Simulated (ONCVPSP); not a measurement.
# An ONCV potential for Nb, from input to tests

Aim: build the potential from the settings below, then test how well it stands in for the atom: other configurations, scattering, ghost states and the plane-wave cutoff that it needs.

Program: ONCVPSP 4.0.1. Reference atom: PBEsol, scalar-relativistic, spherical and spin-unpolarised. All values are calculated.

## (1) Starting point

The settings as typed:

| Item | Value |
| --- | --- |
| element | niobium (Nb, Z = 41) |
| type | optimised norm-conserving Vanderbilt (ONCV) |
| frozen core | [Ar] 3d10 |
| valence charge | 13 |
| reference configuration | 4s2 4p6 4d4 5s0.5 5p0.5 |
| partial waves | 4s+5s: rc 2.15 bohr, ncon 3, nbas 7, qcut 6.4 1/bohr, 2 projectors; 4p+5p: rc 2.60 bohr, ncon 3, nbas 7, qcut 6.7 1/bohr, 2 projectors; 4d: rc 2.20 bohr, ncon 4, nbas 9, qcut 7.9 1/bohr, 1 projector |
| local potential | polynomial inside 1.40 bohr (lpopt 5, dvloc0 0 Ha) |
| core correction | not asked for |

The nodes and maxima of the atom's own shells, from an earlier all-electron run, set the scale for the radii.

All-electron outer shells of the reference configuration (PBEsol, scalar-relativistic, ld1.x):

```json
{"shell": "3p", "level (eV)": "-347.19", "outermost node (bohr)": "0.17", "outermost maximum (bohr)": "0.39"}
{"shell": "3d", "level (eV)": "-196.92", "outermost node (bohr)": "–", "outermost maximum (bohr)": "0.33"}
{"shell": "4s", "level (eV)": "-58.99", "outermost node (bohr)": "0.53", "outermost maximum (bohr)": "1.04"}
{"shell": "4p", "level (eV)": "-35.14", "outermost node (bohr)": "0.54", "outermost maximum (bohr)": "1.12"}
{"shell": "5s", "level (eV)": "-4.44", "outermost node (bohr)": "1.40", "outermost maximum (bohr)": "3.04"}
{"shell": "4d", "level (eV)": "-3.64", "outermost node (bohr)": "0.55", "outermost maximum (bohr)": "1.49"}
{"shell": "5p", "level (eV)": "-1.44", "outermost node (bohr)": "1.62", "outermost maximum (bohr)": "4.15"}
```

## (2) Generating the potential

File Nb.dat:

```
# ATOM AND REFERENCE CONFIGURATION
# atsym  z   nc   nv     iexc    psfile
  Nb 41.00    6    5  -116133      upf
#
#   n    l    f
    1    0    2.00
    2    0    2.00
    2    1    6.00
    3    0    2.00
    3    1    6.00
    3    2   10.00
    4    0    2.00
    4    1    6.00
    4    2    4.00
    5    0    0.50
    5    1    0.50
#
# PSEUDOPOTENTIAL AND OPTIMIZATION
# lmax
    2
#
#   l,   rc,      ep,       ncon, nbas, qcut
    0    2.15    0.00    3    7    6.40
    1    2.60    0.00    3    7    6.70
    2    2.20    0.00    4    9    7.90
#
# LOCAL POTENTIAL
# lloc, lpopt,  rc(5),   dvloc0
    4    5    1.40    0.00
#
# VANDERBILT-KLEINMAN-BYLANDER PROJECTORs
# l, nproj, debl
    0    2    2.00
    1    2    0.90
    2    1    2.10
#
# MODEL CORE CHARGE
# icmod, fcfact, rcfact
    0    0.00    0.00
#
# LOG DERIVATIVE ANALYSIS
# epsh1, epsh2, depsh
   -4.00    5.00    0.02
#
# OUTPUT GRID
# rlmax, drl
    6.00    0.01
#
# TEST CONFIGURATIONS
# ncnf
    4
# nvcnf
#   n    l    f
    5
    4    0    2.00
    4    1    6.00
    4    2    4.00
    5    0    1.00
    5    1    0.00
#
    5
    4    0    2.00
    4    1    6.00
    4    2    4.00
    5    0    0.00
    5    1    0.00
#
    5
    4    0    2.00
    4    1    6.00
    4    2    3.00
    5    0    0.00
    5    1    0.00
#
    5
    4    0    2.00
    4    1    5.00
    4    2    4.00
    5    0    1.00
    5    1    0.00
#
```

Launch:

```sh
$ oncvpsp.x < Nb.dat > Nb.out
```

Output in Nb.out (without the consistency checks and plot data):

```text
ONCVPSP  (Optimized Norm-Conservinng Vanderbilt PSeudopotential)
scalar-relativistic version 4.0.1

#   n    l    f        energy (Ha)
    1    0    2.00    -6.9078234E+02
    2    0    2.00    -9.6648392E+01
    2    1    6.00    -8.6319344E+01
    3    0    2.00    -1.6134685E+01
    3    1    6.00    -1.2759071E+01
    3    2   10.00    -7.2365162E+00
    4    0    2.00    -2.1680102E+00
    4    1    6.00    -1.2914289E+00
    4    2    4.00    -1.3386672E-01
    5    0    0.50    -1.6312803E-01
    5    1    0.50    -5.3027994E-02

Reference configufation results
  iterations    27
  all-electron total energy (Ha)   -3.81744291D+03

Begin loop to  construct optimized pseudo wave functions
and semi-local pseudopoentials for all angular momenta

Calculating optimized projector #   1

 for l=   0

    Fraction of norm inside rc  0.980217
    Optimizing pswf for qcut=   6.40 a_B^-1,  ecut=  20.51 Ha
    Residual kinetic energy error=  1.29D-07 Ha

    Energy error per electron        Cutoff
         Ha          eV             Ha
         0.01000     0.27211        4.27
         0.00100     0.02721       11.13
         0.00010     0.00272       14.27
         0.00001     0.00027       16.59

Calculating optimized projector #   2

 for l=   0

    Fraction of norm inside rc  0.096317
    Optimizing pswf for qcut=   6.40 a_B^-1,  ecut=  20.51 Ha
    Residual kinetic energy error=  1.20D-07 Ha

    Energy error per electron        Cutoff
         Ha          eV             Ha
         0.01000     0.27211        3.37
         0.00100     0.02721       10.08
         0.00010     0.00272       13.84
         0.00001     0.00027       16.55

Calculating optimized projector #   1

 for l=   1

    Fraction of norm inside rc  0.984710
    Optimizing pswf for qcut=   6.70 a_B^-1,  ecut=  22.44 Ha
    Residual kinetic energy error=  2.42D-10 Ha

    Energy error per electron        Cutoff
         Ha          eV             Ha
         0.01000     0.27211        8.59
         0.00100     0.02721       11.25
         0.00010     0.00272       13.59
         0.00001     0.00027       15.65

Calculating optimized projector #   2

 for l=   1

    Fraction of norm inside rc  0.060997
    Optimizing pswf for qcut=   6.70 a_B^-1,  ecut=  22.44 Ha
    Residual kinetic energy error=  3.78D-11 Ha

    Energy error per electron        Cutoff
         Ha          eV             Ha
         0.01000     0.27211        5.31
         0.00100     0.02721        8.41
         0.00010     0.00272       11.12
         0.00001     0.00027       13.51

Calculating optimized projector #   1

 for l=   2

    Fraction of norm inside rc  0.606842
    Optimizing pswf for qcut=   7.90 a_B^-1,  ecut=  31.22 Ha
    Residual kinetic energy error=  4.24D-09 Ha

    Energy error per electron        Cutoff
         Ha          eV             Ha
         0.01000     0.27211       12.23
         0.00100     0.02721       16.65
         0.00010     0.00272       20.45
         0.00001     0.00027       23.64

Construct Vanderbilt / Kleinmman-Bylander projectors

B matrix Hermiticity error, ll=   0
   1   2    1.5652E-04

  Orthonormal projector coefficients  6.5634E+00  1.1195E+00

B matrix Hermiticity error, ll=   1
   1   2    5.5252E-05

  Orthonormal projector coefficients  3.6294E+00  5.0452E-01

Pseudoatom total energy  -57.073719

Diagnostic tests using Vanderbilt-Kleinman-Bylander pseudopotentials
  1 or more projectors used as specified by nproj input data

   l    rcore       rmatch      e in        delta e   norm test  slope test

   0   2.1582771   2.2238071  -2.1680102   0.0000013   1.0001369   1.0001227
   0   2.1582771   2.2238071  -0.1631280   0.0000023   1.0000260   1.0000064

   1   2.6136208   2.6929760  -1.2914289   0.0000007   1.0000993   1.0000926
   1   2.6136208   2.6929760  -0.0530280   0.0000006   1.0000145   1.0000096

   2   2.2105438   2.2776607  -0.1338667  -0.0000002   1.0000002   1.0000034

 Testing for bound ghosts
   n   l    E NL Schr. Eq   E Basis Diag.   E Cutoff

   1   0       -2.168009       -2.168009     41.05
   2   0       -0.163126       -0.141868     41.05

   2   1       -1.291428       -1.291427     32.99
   3   1       -0.053027       -0.026699     32.99

   3   2       -0.133867       -0.131140     70.45

 Testing for highly-localized positive-energy ghosts
       l    <radius>/rc     E Basis Diag.   E Cutoff

       0        0.989564        4.776466     41.05  WARNING - GHOST(+)

Test configuration 0

   n   l     f        eae           eps        diff
   1   0  2.0000 -690.78234386
   2   0  2.0000  -96.64839191
   2   1  6.0000  -86.31934436
   3   0  2.0000  -16.13468523
   3   1  6.0000  -12.75907093
   3   2 10.0000   -7.23651619
   4   0  2.0000   -2.16801015   -2.16800884    1.31D-06
   4   1  6.0000   -1.29142890   -1.29142817    7.33D-07
   4   2  4.0000   -0.13386672   -0.13386691   -1.93D-07
   5   0  0.5000   -0.16312803   -0.16312576    2.27D-06
   5   1  0.5000   -0.05302799   -0.05302737    6.21D-07

    Total energies and differences
      AE_ref= -3.81744291D+03  AE_tst= -3.81744291D+03  dif=  0.00D+00
      PS_ref= -5.70737187D+01  PS_tst= -5.70737187D+01  dif= -2.56D-13
      PSP excitation error=  2.56D-13

Test configuration 1

   n   l     f        eae           eps        diff
   1   0  2.0000 -690.75884838
   2   0  2.0000  -96.62571369
   2   1  6.0000  -86.29663498
   3   0  2.0000  -16.11168006
   3   1  6.0000  -12.73607540
   3   2 10.0000   -7.21359258
   4   0  2.0000   -2.14437091   -2.14406039    3.11D-04
   4   1  6.0000   -1.26757055   -1.26743729    1.33D-04
   4   2  4.0000   -0.11229988   -0.11231953   -1.96D-05
   5   0  1.0000   -0.14749674   -0.14747477    2.20D-05

    Total energies and differences
      AE_ref= -3.81744291D+03  AE_tst= -3.81749731D+03  dif= -5.44D-02
      PS_ref= -5.70737187D+01  PS_tst= -5.71281202D+01  dif= -5.44D-02
      PSP excitation error=  4.00D-06

Test configuration 2

   n   l     f        eae           eps        diff
   1   0  2.0000 -690.99446005
   2   0  2.0000  -96.85744940
   2   1  6.0000  -86.52863564
   3   0  2.0000  -16.34438665
   3   1  6.0000  -12.96876110
   3   2 10.0000   -7.44597487
   4   0  2.0000   -2.37954705   -2.38026419   -7.17D-04
   4   1  6.0000   -1.50414354   -1.50445838   -3.15D-04
   4   2  4.0000   -0.34196342   -0.34194044    2.30D-05

    Total energies and differences
      AE_ref= -3.81744291D+03  AE_tst= -3.81725283D+03  dif=  1.90D-01
      PS_ref= -5.70737187D+01  PS_tst= -5.68835764D+01  dif=  1.90D-01
      PSP excitation error= -5.58D-05

Test configuration 3

   n   l     f        eae           eps        diff
   1   0  2.0000 -691.40897781
   2   0  2.0000  -97.27645883
   2   1  6.0000  -86.94728627
   3   0  2.0000  -16.76126550
   3   1  6.0000  -13.38562995
   3   2 10.0000   -7.86326213
   4   0  2.0000   -2.78665728   -2.78670956   -5.23D-05
   4   1  6.0000   -1.90465409   -1.90454751    1.07D-04
   4   2  3.0000   -0.70115650   -0.70110133    5.52D-05

    Total energies and differences
      AE_ref= -3.81744291D+03  AE_tst= -3.81673729D+03  dif=  7.06D-01
      PS_ref= -5.70737187D+01  PS_tst= -5.63680765D+01  dif=  7.06D-01
      PSP excitation error= -1.59D-05

Test configuration 4

   n   l     f        eae           eps        diff
   1   0  2.0000 -691.25767822
   2   0  2.0000  -97.10010515
   2   1  6.0000  -86.77366070
   3   0  2.0000  -16.57932376
   3   1  6.0000  -13.20362511
   3   2 10.0000   -7.67996764
   4   0  2.0000   -2.56162029   -2.56828457   -6.66D-03
   4   1  5.0000   -1.67188221   -1.67370892   -1.83D-03
   4   2  4.0000   -0.45764702   -0.45716672    4.80D-04
   5   0  1.0000   -0.39732216   -0.39772561   -4.03D-04

    Total energies and differences
      AE_ref= -3.81744291D+03  AE_tst= -3.81603730D+03  dif=  1.41D+00
      PS_ref= -5.70737187D+01  PS_tst= -5.56666467D+01  dif=  1.41D+00
      PSP excitation error= -1.46D-03
```

Run time: 5.9 s. Hardware: 1 thread, shared host.

All-electron and pseudo partial waves u(r) = r·R(r), from the program's wave files:

```tsv
r (bohr)	4p AE	4p PS
0.130	0.1867	0.0347
0.260	-0.4277	0.1329
0.390	-0.4484	0.2787
0.520	-0.0788	0.4491
0.650	0.3466	0.6192
0.780	0.6782	0.7662
0.910	0.8835	0.8739
1.040	0.9768	0.9339
1.170	0.9873	0.9460
1.300	0.9435	0.9166
1.430	0.8684	0.8560
1.560	0.7784	0.7757
1.690	0.6846	0.6863
1.820	0.5936	0.5963
1.950	0.5090	0.5112
2.080	0.4329	0.4341
2.210	0.3657	0.3662
2.340	0.3074	0.3075
2.470	0.2573	0.2573
2.600	0.2146	0.2145
2.730	0.1785	0.1784
2.860	0.1481	0.1480
2.990	0.1226	0.1226
3.120	0.1014	0.1014
3.250	0.0837	0.0837
3.380	0.0690	0.0690
```

## (3) Transferability, from the output's test configurations

Excitation and ionisation energies from 4s2 4p6 4d4 5s0.5 5p0.5, with the error of the potential.

```tsv
valence configuration	charge	ΔE all-electron (eV)	error AE − PS (meV)
4s2 4p6 4d4 5s1 5p0	0	-1.480	+0.1
4s2 4p6 4d4 5s0 5p0	+1	5.173	-1.5
4s2 4p6 4d3 5s0 5p0	+2	19.201	-0.4
4s2 4p5 4d4 5s1 5p0	+1	38.249	-40
```

## (4) Scattering by logarithmic derivatives

Taken from the files of the generation run. The phase is arctan(r·R′/R) of the radial function R, unwrapped, with energies in Ha. A pole is an energy at which the radial function vanishes at the test radius. The pseudo phase is shifted by a multiple of π to meet the all-electron one at the reference energy. Levels narrower than the energy grid can be missing from the poles. The last column is the largest difference on the grid between −0.5 and +0.5 Ha.

| channel | radius (bohr) | reference (Ha) | poles AE | poles PS | window around the reference with phases within 0.05 rad (Ha) | largest difference near zero (rad) |
| --- | --- | --- | --- | --- | --- | --- |
| s | 2.18 | -0.16 | -2.05, 3.01 | -2.05, 2.85 | below 3.6 | 0.001 |
| p | 2.65 | -0.05 | -1.23, 1.99 | -1.23, 1.98 | below 3.4 | 0.000 |
| d | 2.24 | -0.13 | 0.46, 4.82 | 0.46, 4.75 | the whole range | 0.000 |

Phases (rad) along the scan:

```tsv
E (Ha)	s AE	s PS	p AE	p PS
-3.98	1.336	1.336	1.406	1.406
-3.50	1.301	1.301	1.391	1.391
-3.02	1.235	1.235	1.371	1.371
-2.54	0.968	0.968	1.342	1.342
-2.06	-1.556	-1.556	1.291	1.291
-1.58	-1.796	-1.796	1.115	1.115
-1.10	-1.925	-1.925	-1.733	-1.733
-0.62	-2.115	-2.115	-1.959	-1.959
-0.14	-2.569	-2.569	-2.361	-2.361
0.34	-3.594	-3.595	-3.715	-3.715
0.82	-4.226	-4.228	-4.394	-4.395
1.30	-4.457	-4.460	-4.585	-4.586
1.78	-4.569	-4.573	-4.680	-4.681
2.26	-4.638	-4.645	-4.750	-4.752
2.74	-4.688	-4.700	-4.823	-4.829
3.22	-4.730	-4.755	-4.942	-4.964
3.70	-4.771	-4.834	-5.334	-5.531
4.18	-4.816	-5.128	-7.115	-7.342
4.66	-4.877	-7.599	-7.596	-7.656
```

## (5) Plane-wave cutoff and ghosts

From the same output: the cutoffs (Ha) at which the residual kinetic energy of the hardest occupied pseudo-wave falls to 1 and 0.1 mHa per electron are 17 Ha and 20 Ha.

The program's own ghost test: no bound ghost flagged; GHOST(+) flagged for s at 130.0 eV.

Cutoff (Ha) at which the first wave of each channel reaches a given error (Ha per electron):

```tsv
error	s	p	d
1.0e-02	4.3	8.6	12.2
3.2e-03	8.9	10.0	14.5
1.0e-03	11.1	11.3	16.7
3.2e-04	12.8	12.5	18.6
1.0e-04	14.3	13.6	20.5
3.2e-05	15.6	14.7	22.1
1.0e-05	16.6	15.6	23.6
```

## (6) Outcome

| quantity | value |
| --- | --- |
| cutoffs for 1 and 0.1 mHa per electron, occupied waves | 17 Ha and 20 Ha |
| bound ghosts | none found |
| GHOST(+) flags | s at 130 eV |
| largest test error (AE − PS) | -40 meV, for 4s2 4p5 4d4 5s1 5p0 |
| largest phase difference near zero energy, channels read | 0.001 rad |

In words: The worst unpolarised test, 4s2 4p5 4d4 5s1 5p0, is off by 40 meV on 38.2 eV; by total energies transferability rates as fair. It counts as soft on the atom at that tolerance, with 17 Ha needed at the looser tolerance. At the looser tolerance the 4d wave is the slowest; 4p needs 11 Ha. No bound ghost shows below the valence levels. Near zero energy the phases of the channels with partial waves agree within 0.001 rad. The program also flags highly localised states, GHOST(+) (s). These are tests on the free atom; a crystal test is still owed.
